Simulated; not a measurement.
# LaZr4: one candidate of a structure search, part 3 of 3

Aim: relax a trial structure of LaZr4 and see where it ends.

DFT PBE, scalar-relativistic, plane waves, PAW.

## (4) Full relaxation

The end of the coarse run is made exact in the group found at a tolerance of 0.06 Å and reduced to its primitive cell.

Input file input.yaml:

```yaml
crystal:
  lattice:
    - [5.2949634411, 0.0, 0.0]
    - [0.0, 5.2949634411, 0.0]
    - [0.0, 0.0, 5.2949634411]
  atoms:
    - { symbol: La, position: [0.0, 0.0, 0.0] }
    - { symbol: Zr, position: [0.5, 0.5, 0.5] }
    - { symbol: Zr, position: [0.0, 0.5, 0.5] }
    - { symbol: Zr, position: [0.5, 0.0, 0.5] }
    - { symbol: Zr, position: [0.5, 0.5, 0.0] }
basis:
  ecutwfc: 420
kpoints:
  mp_grid: { grid: [8, 8, 8] }
hamiltonian:
  xc: pbe
scf:
  occupations: { method: gaussian, width: 0.1 }
output:
  forces: true
  stress: true
  eigenvalues: true
  write_density: true
  write_potential: true
  elf: true
  volumetric_format: npy
relax:
  adjacent_minimum: "off"
  f_tol: 0.01
  max_steps: 80
  cell: { stress_tol: 0.05 }
```

The run is started by

```console
> dft run input.yaml --threads 1 --pin off --max-ram 2048MiB --backend cpu --events-out ev --progress --plain --runs-dir out
```

Output:

```text
Warning: RAYON_NUM_THREADS=1 ignored (pool sized by the plan → 1); use --threads N
Engine: dft, aarch64-unknown-linux-gnu
Pseudopotentials: kind: paw
Pseudopotential: La, paw, valence charge 11, recommended cutoff 420 eV (normal), La.paw
Pseudopotential: Zr, paw, valence charge 12, recommended cutoff 420 eV (normal), Zr.paw
Functional definition: PBE
  parameter kappa = 0.804
  parameter beta = 0.06672455060314922
  exchange = pbe_x(kappa = kappa, mu = beta*pi^2/3)
  correlation = pbe_c(beta = beta)
Crystal: 5 atoms, lattice volume = 148.453 Å³
Basis set: ecut = 420 eV, 2945 PW (Γ), exchange–correlation on 72×72×72 points (8 copies of the dense FFT grid, shifted against one another)
Bands: 36, of which v1, the nominal top of the filled ones, is band 30 counted from 1 (29 counted from 0)
Symmetry: 48 space group operations
Space group: Pm-3m (ITA 221), of the structure as read, at distance tolerance 5.3e-5 Å
k-points: 35 of 512
Non-local potential: La, projectors of the file, l = 0: 3, l = 1: 2, l = 2: 2, l = 3: 3
Non-local potential: Zr, projectors of the file, l = 0: 3, l = 1: 2, l = 2: 2, l = 3: 2
PAW form: soft (Blöchl's): semilocal exchange-correlation on the pseudo side does not see the compensation charge
PAW one-centre angular grid: La, 590 points (default); XC on 64 Gauss nodes
PAW one-centre angular grid: Zr, 590 points (default); XC on 64 Gauss nodes
Initial density: superposition of atomic densities (neutral atoms: chi_scale 0, normalization atom), corrected by the library's trained network
Initial wavefunctions: pseudopotential atomic-orbital guess
Functional: x = pbe(κ = 0.804, μ = 0.2195149727645171), c = pbe(β = 0.06672455060314922)
SCF iter   1: F=—  HF=-22981.885430 eV  |F-HF|=—  |Δ(HF+E_count)|=         —  Δρ=5.59e-3  dr2=1.48e-1  ethr=1.77e-3  ⟨swp⟩=5.5  Hψ=5206  notcnv=0
preconditioner: auto → Kerker (q_TF=auto, 2.339 Å⁻¹)  [metal: Δε(μ)=0.013 eV  Ē_g=2.131 eV  σ=0.100 eV  W_gap=0.07  n_scr=26 (ndim 8)  ℏωp=13.3 eV  f_vac=0.000  D(μ)=12.11/eV (n_scr^D=146)]
SCF iter   2: F=—  HF=-22981.872483 eV  |F-HF|=—  |Δ(HF+E_count)|=   1.29e-2  Δρ=2.71e-3  dr2=1.74e-2  ethr=2.51e-4  ⟨swp⟩=2.9  Hψ=1947  notcnv=0  defer=17
SCF iter   3: F=—  HF=-22981.871728 eV  |F-HF|=—  |Δ(HF+E_count)|=   7.55e-4  Δρ=1.11e-3  dr2=1.63e-3  ethr=2.95e-5  ⟨swp⟩=2.1  Hψ=1921  notcnv=0  defer=17
SCF iter   4: F=—  HF=-22981.871769 eV  |F-HF|=—  |Δ(HF+E_count)|=   4.09e-5  Δρ=3.01e-4  dr2=2.32e-4  ethr=2.76e-6  ⟨swp⟩=2.3  Hψ=2189  notcnv=0  defer=17
SCF iter   5: F=—  HF=-22981.871757 eV  |F-HF|=—  |Δ(HF+E_count)|=   1.16e-5  Δρ=1.10e-4  dr2=2.82e-5  ethr=3.93e-7  ⟨swp⟩=2.0  Hψ=1631  notcnv=0  defer=17
SCF iter   6: F=—  HF=-22981.871904 eV  |F-HF|=—  |Δ(HF+E_count)|=   1.47e-4  Δρ=2.98e-5  dr2=2.96e-6  ethr=4.79e-8  ⟨swp⟩=2.0  Hψ=1732  notcnv=0  defer=17
SCF iter   7: F=—  HF=-22981.871904 eV  |F-HF|=—  |Δ(HF+E_count)|=   1.35e-7  Δρ=9.85e-6  dr2=1.68e-7  ethr=5.02e-9  ⟨swp⟩=2.0  Hψ=1846  notcnv=0  defer=17
SCF iter   8: F=-22981.871904 eV  HF=-22981.871904 eV  |F-HF|=5.86e-9  |Δ(HF+E_count)|=   4.35e-8  Δρ=2.14e-6  dr2=1.19e-8  ethr=1.69e-10  ⟨swp⟩=14.1  Hψ=9172  notcnv=0
SCF 1 converged in 8 iterations: F = -22981.871904 eV  dr2 = 1.19e-8
relax step   1: F+E_penalty+E_count = -22981.87190386 eV  Δ(F+E_penalty+E_count) = +0.000e0 eV  max|allowed force component| = 3.071e-29 eV/Å  Δτ_max = 0.0000 Å  P = -0.682 GPa  Ω = 148.453 Å³  (8 SCF iters, dr2 threshold 1.00e-7 eV, accepted)
Crystal: 5 atoms, lattice volume = 146.027 Å³
Basis set: ecut = 420 eV, 2897 PW (Γ), exchange–correlation on 72×72×72 points (8 copies of the dense FFT grid, shifted against one another)
Initial density: handed on by an earlier stage of this run
Initial wavefunctions: those handed on with the density
iter 1 solved again at ethr=2.09e-5 eV; its pass at ethr=3.10e-3 eV (dr2=1.24e-2 eV) is discarded
SCF iter   1: F=—  HF=-22981.877088 eV  |F-HF|=—  |Δ(HF+E_count)|=         —  Δρ=1.43e-3  dr2=1.28e-2  ethr=2.09e-5  ⟨swp⟩=1.3  Hψ=6806  notcnv=0
preconditioner: auto → Kerker (q_TF=auto, 2.346 Å⁻¹)  [metal: Δε(μ)=0.005 eV  Ē_g=2.224 eV  σ=0.100 eV  W_gap=0.03  n_scr=26 (ndim 8)  ℏωp=13.4 eV  f_vac=0.000  D(μ)=12.50/eV (n_scr^D=146)]
SCF iter   2: F=—  HF=-22981.875448 eV  |F-HF|=—  |Δ(HF+E_count)|=   1.64e-3  Δρ=4.29e-4  dr2=7.06e-4  ethr=2.09e-5  ⟨swp⟩=2.0  Hψ=1504  notcnv=0
SCF iter   3: F=—  HF=-22981.875332 eV  |F-HF|=—  |Δ(HF+E_count)|=   1.16e-4  Δρ=1.77e-4  dr2=6.61e-5  ethr=1.20e-6  ⟨swp⟩=2.1  Hψ=2011  notcnv=0
SCF iter   4: F=—  HF=-22981.875430 eV  |F-HF|=—  |Δ(HF+E_count)|=   9.77e-5  Δρ=3.44e-5  dr2=3.65e-6  ethr=1.12e-7  ⟨swp⟩=2.0  Hψ=2149  notcnv=0
SCF iter   5: F=-22981.875429 eV  HF=-22981.875429 eV  |F-HF|=8.25e-8  |Δ(HF+E_count)|=   2.82e-7  Δρ=1.25e-5  dr2=2.83e-7  ethr=8.47e-10  ⟨swp⟩=12.4  Hψ=9730  notcnv=0
SCF 2 converged in 5 iterations: F = -22981.875429 eV  dr2 = 2.83e-7
relax step   2: F+E_penalty+E_count = -22981.87542921 eV  Δ(F+E_penalty+E_count) = -3.525e-3 eV  max|allowed force component| = 8.388e-30 eV/Å  Δτ_max = 0.0000 Å  P = +0.258 GPa  Ω = 146.027 Å³  energy of the carried Pulay correction = +2.038e-4 eV  (5 SCF iters, dr2 threshold 5.00e-7 eV, accepted)
Crystal: 5 atoms, lattice volume = 146.684 Å³
iter 1 solved again at ethr=1.56e-6 eV; its pass at ethr=3.10e-3 eV (dr2=9.22e-4 eV) is discarded
SCF iter   1: F=—  HF=-22981.875901 eV  |F-HF|=—  |Δ(HF+E_count)|=         —  Δρ=3.95e-4  dr2=9.81e-4  ethr=1.56e-6  ⟨swp⟩=2.4  Hψ=6643  notcnv=0
preconditioner: auto → Kerker (q_TF=auto, 2.344 Å⁻¹)  [metal: Δε(μ)=0.010 eV  Ē_g=2.200 eV  σ=0.100 eV  W_gap=0.06  n_scr=26 (ndim 8)  ℏωp=13.4 eV  f_vac=0.000  D(μ)=12.48/eV (n_scr^D=146)]
SCF iter   2: F=—  HF=-22981.875775 eV  |F-HF|=—  |Δ(HF+E_count)|=   1.26e-4  Δρ=1.18e-4  dr2=5.12e-5  ethr=1.56e-6  ⟨swp⟩=2.0  Hψ=1516  notcnv=0
SCF iter   3: F=—  HF=-22981.875891 eV  |F-HF|=—  |Δ(HF+E_count)|=   1.16e-4  Δρ=4.73e-5  dr2=5.02e-6  ethr=8.67e-8  ⟨swp⟩=2.0  Hψ=1702  notcnv=0
SCF iter   4: F=-22981.875889 eV  HF=-22981.875889 eV  |F-HF|=6.79e-8  |Δ(HF+E_count)|=   1.37e-6  Δρ=8.22e-6  dr2=1.54e-7  ethr=2.82e-10  ⟨swp⟩=9.3  Hψ=10592  notcnv=0
SCF 3 converged in 4 iterations: F = -22981.875889 eV  dr2 = 1.54e-7
relax step   3: F+E_penalty+E_count = -22981.87588941 eV  Δ(F+E_penalty+E_count) = -4.602e-4 eV  max|allowed force component| = 7.163e-29 eV/Å  Δτ_max = 0.0000 Å  P = -0.005 GPa  Ω = 146.684 Å³  energy of the carried Pulay correction = +1.482e-4 eV  (4 SCF iters, dr2 threshold 1.66e-7 eV, accepted)
Initial wavefunctions: pseudopotential atomic-orbital guess (no wavefunctions were taken with the density)
iter 1 solved again at ethr=8.42e-7 eV; its pass at ethr=3.10e-3 eV (dr2=4.97e-4 eV) is discarded
SCF iter   1: F=—  HF=-22981.875624 eV  |F-HF|=—  |Δ(HF+E_count)|=         —  Δρ=1.27e-5  dr2=1.59e-7  ethr=8.42e-7  ⟨swp⟩=3.5  Hψ=8823  notcnv=0
eigensolver tolerance schedule: the retry pair's looser diagonalisation over-reported the residual by 3117.29 of it (diagonalisation noise at 5.55 of the residual, at the tolerance the schedule requests for it); recorded, not acted on — ethr = c·dr2/N_el stays at c = 1.0e-1
preconditioner: auto → Kerker (q_TF=auto, 2.344 Å⁻¹)  [metal: Δε(μ)=0.006 eV  Ē_g=2.203 eV  σ=0.100 eV  W_gap=0.03  n_scr=26 (ndim 8)  ℏωp=13.4 eV  f_vac=0.000  D(μ)=12.50/eV (n_scr^D=146)]
SCF iter   2: F=—  HF=-22981.875747 eV  |F-HF|=—  |Δ(HF+E_count)|=   1.23e-4  Δρ=7.35e-6  dr2=7.45e-8  ethr=2.70e-10  ⟨swp⟩=2.9  Hψ=2828  notcnv=0
SCF iter   3: F=—  HF=-22981.875747 eV  |F-HF|=—  |Δ(HF+E_count)|=   7.08e-9  Δρ=1.57e-6  dr2=3.57e-9  ethr=1.26e-10  ⟨swp⟩=2.2  Hψ=2203  notcnv=0
SCF iter   4: F=—  HF=-22981.875747 eV  |F-HF|=—  |Δ(HF+E_count)|=  2.55e-10  Δρ=6.82e-7  dr2=4.23e-10  ethr=6.06e-12  ⟨swp⟩=2.1  Hψ=1661  notcnv=0
SCF iter   5: F=-22981.875747 eV  HF=-22981.875747 eV  |F-HF|=3.64e-12  |Δ(HF+E_count)|=  3.64e-11  Δρ=1.61e-7  dr2=2.95e-11  ethr=1.00e-12  ⟨swp⟩=6.4  Hψ=7195  notcnv=0
SCF 4 converged in 5 iterations: F = -22981.875747 eV  dr2 = 2.95e-11
relax step   4: F+E_penalty+E_count = -22981.87574665 eV  Δ(F+E_penalty+E_count) = +1.428e-4 eV  max|allowed force component| = 1.669e-28 eV/Å  Δτ_max = 0.0000 Å  P = -0.006 GPa  Ω = 146.684 Å³  stress off target by 5.69e-3 GPa  SCF on the basis re-selected at this cell (its energy is not comparable with the rows above)  (5 SCF iters)
basis re-selected at this cell: Δ(F+E_penalty+E_count) = +1.428e-4 eV, ΔP = -0.001 GPa vs the last step (what re-selecting the basis moved, of the pressure what is left beyond the Pulay correction that the steps carried, after the strain that the cell walked since its last selection, with what the two solves' SCF thresholds leave and, on support functions, any second-order correction that the steps lacked; it is no measure of the basis error at this ecutwfc). This SCF's stress stands 5.69e-3 GPa from its target on what of the cell is left free (relax.cell.stress_tol is 5.00e-2 GPa) and its largest allowed force component is 1.67e-28 eV/Å (relax.f_tol is 1.00e-2 eV/Å): within both
SCF converged after 5 iterations
Free energy (F): -22981.875747 eV
Harris-Foulkes:  -22981.875747 eV  (|F-HF|=3.64e-12)
Internal energy: -22981.813246 eV  (E = F + TS)
E sigma→0 (E₀):  -22981.844496 eV
Entropy (-TS):   -0.062501 eV (-12.500 meV/atom)
Fermi energy:    11.158425 eV
--- Per-component energies (eV) ---
  E_band       = -563.023596
  E_kinetic    = 1523.862915
  E_local      = -3770.197909  (includes V_loc(G=0)·N_el)
  E_nonlocal   = 423.275095
  E_hartree    = 1277.568663
  E_xc         = -782.591021
  E_vxc        = -906.957701  (∫ρ·V_xc dr)
  E_paw        = -17234.809931  (= ΣΔE_a)
  E_vpaw       = -388.143405  (= ΣTr[D̂ρ^β])
  E_aug_tail   = 0.000101  (compensation charges beyond the density's cutoff)
  E_ewald      = -4418.921158
  E_smearing   = -0.062501  (= −TS)
  E_closure    = 0.000000  (closes the sum)
  Σ components = -22981.875747   (vs F -22981.875747, Δ=0.00e0)
--- Forces (eV/Å), atoms counted from 1 ---
  atom   1  La    -0.00000000     0.00000000    -0.00000000
  atom   2  Zr    -0.00000000    -0.00000000     0.00000000
  atom   3  Zr     0.00000000    -0.00000000     0.00000000
  atom   4  Zr     0.00000000     0.00000000     0.00000000
  atom   5  Zr     0.00000000     0.00000000     0.00000000
  max |Σ_I F_I| component: 1.75e-28 eV/Å
--- Stress (GPa, compression-positive) ---
       -0.005687      -0.000000       0.000000
       -0.000000      -0.005687       0.000000
        0.000000       0.000000      -0.005687
  P = ⅓ Tr σ = -0.0057 GPa (-0.057 kbar)
--- Band table (eV; the first three rows and the last of 35) ---
  k-point 0: bands = ["-37.9137", "-37.8301", "-37.8301", "-36.2530", "-21.6324", "-16.6181", "-16.6181", "-16.6181", "-15.8813", "-15.8813", "-15.8813", "-15.8726", "-15.8726", "-15.8726", "-13.8125", "-13.8125", "-13.8125", "-5.2794", "-5.2794", "-5.2794", "6.7336", "8.5289", "8.5289", "8.5289", "9.1346", "9.1346", "9.8362", "9.8362", "10.0229", "11.6288", "11.6288", "11.6288", "12.6285", "12.6285", "12.6285", "12.9003"]
  k-point 1: bands = ["-37.9102", "-37.8310", "-37.8301", "-36.2569", "-21.6325", "-16.6153", "-16.6153", "-16.5474", "-15.8825", "-15.8825", "-15.8815", "-15.8740", "-15.8740", "-15.8728", "-13.9066", "-13.8137", "-13.8137", "-5.2855", "-5.2801", "-5.2801", "6.8586", "8.5600", "8.6256", "8.6256", "9.1987", "9.2098", "9.8543", "9.9470", "10.1049", "11.5321", "11.6813", "11.6813", "12.4833", "12.4833", "12.4863", "12.8646"]
  k-point 2: bands = ["-37.9012", "-37.8336", "-37.8301", "-36.2663", "-21.6325", "-16.6084", "-16.6084", "-16.3528", "-15.8868", "-15.8868", "-15.8821", "-15.8757", "-15.8757", "-15.8737", "-14.1563", "-13.8167", "-13.8167", "-5.3002", "-5.2819", "-5.2819", "7.2070", "8.6408", "8.8995", "8.8995", "9.2032", "9.3960", "9.9256", "10.1042", "10.5925", "11.3068", "11.6953", "11.6953", "12.1456", "12.1456", "12.1717", "12.7208"]
  k-point 34: bands = ["-37.8390", "-37.8390", "-37.8390", "-36.3363", "-21.6307", "-15.9619", "-15.9619", "-15.9619", "-15.9547", "-15.8741", "-15.8741", "-15.8304", "-15.8304", "-15.8304", "-14.6655", "-14.6655", "-14.6655", "-5.2989", "-5.2989", "-5.2989", "9.0440", "9.0440", "9.0440", "9.8131", "10.8095", "10.8095", "10.8095", "11.6046", "11.6546", "11.6546", "11.6546", "12.2865", "12.2865", "12.3881", "12.3881", "12.3881"]
--- Relaxed structure (3 steps of the walk, 3 accepted, 1 SCFs on fresh bases) ---
  F+E_penalty+E_count = -22981.87574665 eV   max|allowed force component| = 1.669e-28 eV/Å   (the final SCF, on the basis selected at the relaxed cell)
  cell:  # Å, volume = 146.6844 Å³
    - [5.273852003939106, -4.453712996395483e-34, -9.62964972193618e-35]
    - [-4.453712996395483e-34, 5.273852003939106, -3.209883240645393e-35]
    - [-9.62964972193618e-35, -3.209883240645393e-35, 5.273852003939106]
  atoms:
    - { symbol: La, position: [2.0080852970006236e-36, -5.114934247243547e-37, 1.297677762736089e-36] }
    - { symbol: Zr, position: [0.49999999999999994, 0.49999999999999994, 0.49999999999999994] }
    - { symbol: Zr, position: [2.008085297080563e-36, 0.49999999999999994, 0.49999999999999994] }
    - { symbol: Zr, position: [0.49999999999999994, 2.4627461190123425e-37, 0.49999999999999994] }
    - { symbol: Zr, position: [0.49999999999999994, 0.49999999999999994, 1.6102570777807052e-37] }
```

Run time: 58 s. Hardware: 1 thread of Arm Neoverse V1, shared host; peak memory 0.47 GiB.

The steps of the relaxation:

```csv
step,energy from step 1 (eV/cell),largest force component (eV/Å),pressure (GPa),volume (Å³)
1,0.0000,0.0000,-0.68,148.45
2,-0.0035,0.0000,0.26,146.03
3,-0.0040,0.0000,-0.01,146.68
4,-0.0038,0.0000,-0.01,146.68
```

Step 1 is the start. Step 4 repeats the geometry before it on a plane-wave basis chosen anew for that cell, so its energy need not be comparable with the rows above.

|  | before | after | change |
| --- | --- | --- | --- |
| a (Å) | 5.295 | 5.274 | -0.4 % |
| b (Å) | 5.295 | 5.274 | -0.4 % |
| c (Å) | 5.295 | 5.274 | -0.4 % |
| volume (Å³/atom) | 29.69 | 29.34 | -1.2 % |
| shortest distance (Å) | 2.647 | 2.637 | -0.4 % |
| space group (0.01 Å) | Pm-3m | Pm-3m | same |

The run keeps the 48 symmetry operations of the start, so it could not have lowered the symmetry.

Density in a lattice plane of the grid's cell (edges 5.27 and 5.27 Å, at 0.000 of the third edge), which holds La and Zr.

Ten even steps from '0' (0.07 e/Å³) to '9' (4.03 e/Å³):
```
333321000000000000012333
333210000000000000001233
332100000000000000000123
111000000000000000000011
000000000000000000000000
000000000000000000000000
000000000123332100000000
000000001257875210000000
000000001589998510000000
000000002699799620000000
000000001589998510000000
000000001257875210000000
000000000123332100000000
000000000000000000000000
000000000000000000000000
111000000000000000000011
332100000000000000000123
333210000000000000001233
333321000000000000012333
333321000000000000012333
```
Columns run along the first of these edges and rows up along the second, over one cell in 24 and 20 even steps from the bottom left corner. Atoms in the plane (fractional): La at (0.00, 0.00), Zr at (0.50, 0.50).

ELF in the same plane.

Ten even steps from ' ' (0.03) to '@' (0.84):
```
..::**@@@@##--....--++******++--....--##@@@@**::
##%%@@@@%%++......--++++**++++--......++%%@@@@%%
@@@@@@%%++::....::--==========--::....::++%%@@@@
%%%%**==::..  ..::::::::::::::::::..  ..::==**%%
----::....  ..........................  ....::--
..............      ..::--::..      ............
::::::::::::..  ..--**##%%##**--..  ..::::::::::
========--::....--##@@@@@@@@@@##--....::--======
******++==::..::**@@@@**==**@@@@**::..::==++****
******++==::..::##@@%%--  --%%@@##::..::==++****
******++==::..::**@@@@**==**@@@@**::..::==++****
========--::....--##@@@@@@@@@@##--....::--======
::::::::::::..  ..--**##%%##**--..  ..::::::::::
..............      ..::--::..      ............
----::....  ..........................  ....::--
%%%%**==::..  ..::::::::::::::::::..  ..::==**%%
@@@@@@%%++::....::--==========--::....::++%%@@@@
##%%@@@@%%++......--++++**++++--......++%%@@@@%%
..::**@@@@##--....--++******++--....--##@@@@**::
    ==@@@@##--....--++******++--....--##@@@@==  
```
Columns run along the first of these edges and rows up along the second, over one cell in 24 and 20 even steps from the bottom left corner. Atoms in the plane (fractional): La at (0.00, 0.00), Zr at (0.50, 0.50).

Both are smooth fields of the valence electrons: close to the nuclei they are not physical.

The highest ELF values outside the cores: 0.66 between the atoms, 2.2 Å from Zr.

## (5) Summary of results

The summary covers parts 1 to 3. Changes of volume or cell count from the first structure of part 1.

| quantity | value |
| --- | --- |
| symmetry at the end (tolerance 0.05 Å) | space group Pm-3m (No. 221) |
| conventional cell | a = 5.274 Å, b = 5.274 Å, c = 5.274 Å, α = 90.00°, β = 90.00°, γ = 90.00° |
| volume | 29.34 Å³/atom |
| energy over the elements | +0.72 eV/atom |
| gap on the mesh | none (metal) |

What this shows: The space group Pm-3m (No. 221) is kept, and the volume per atom grows by 143.6 % from the first guess. With a positive formation energy it can't be a ground state. No finished test with a distortion of lower symmetry is shown, so the end may be a saddle point. Spin-orbit coupling is left out for La.
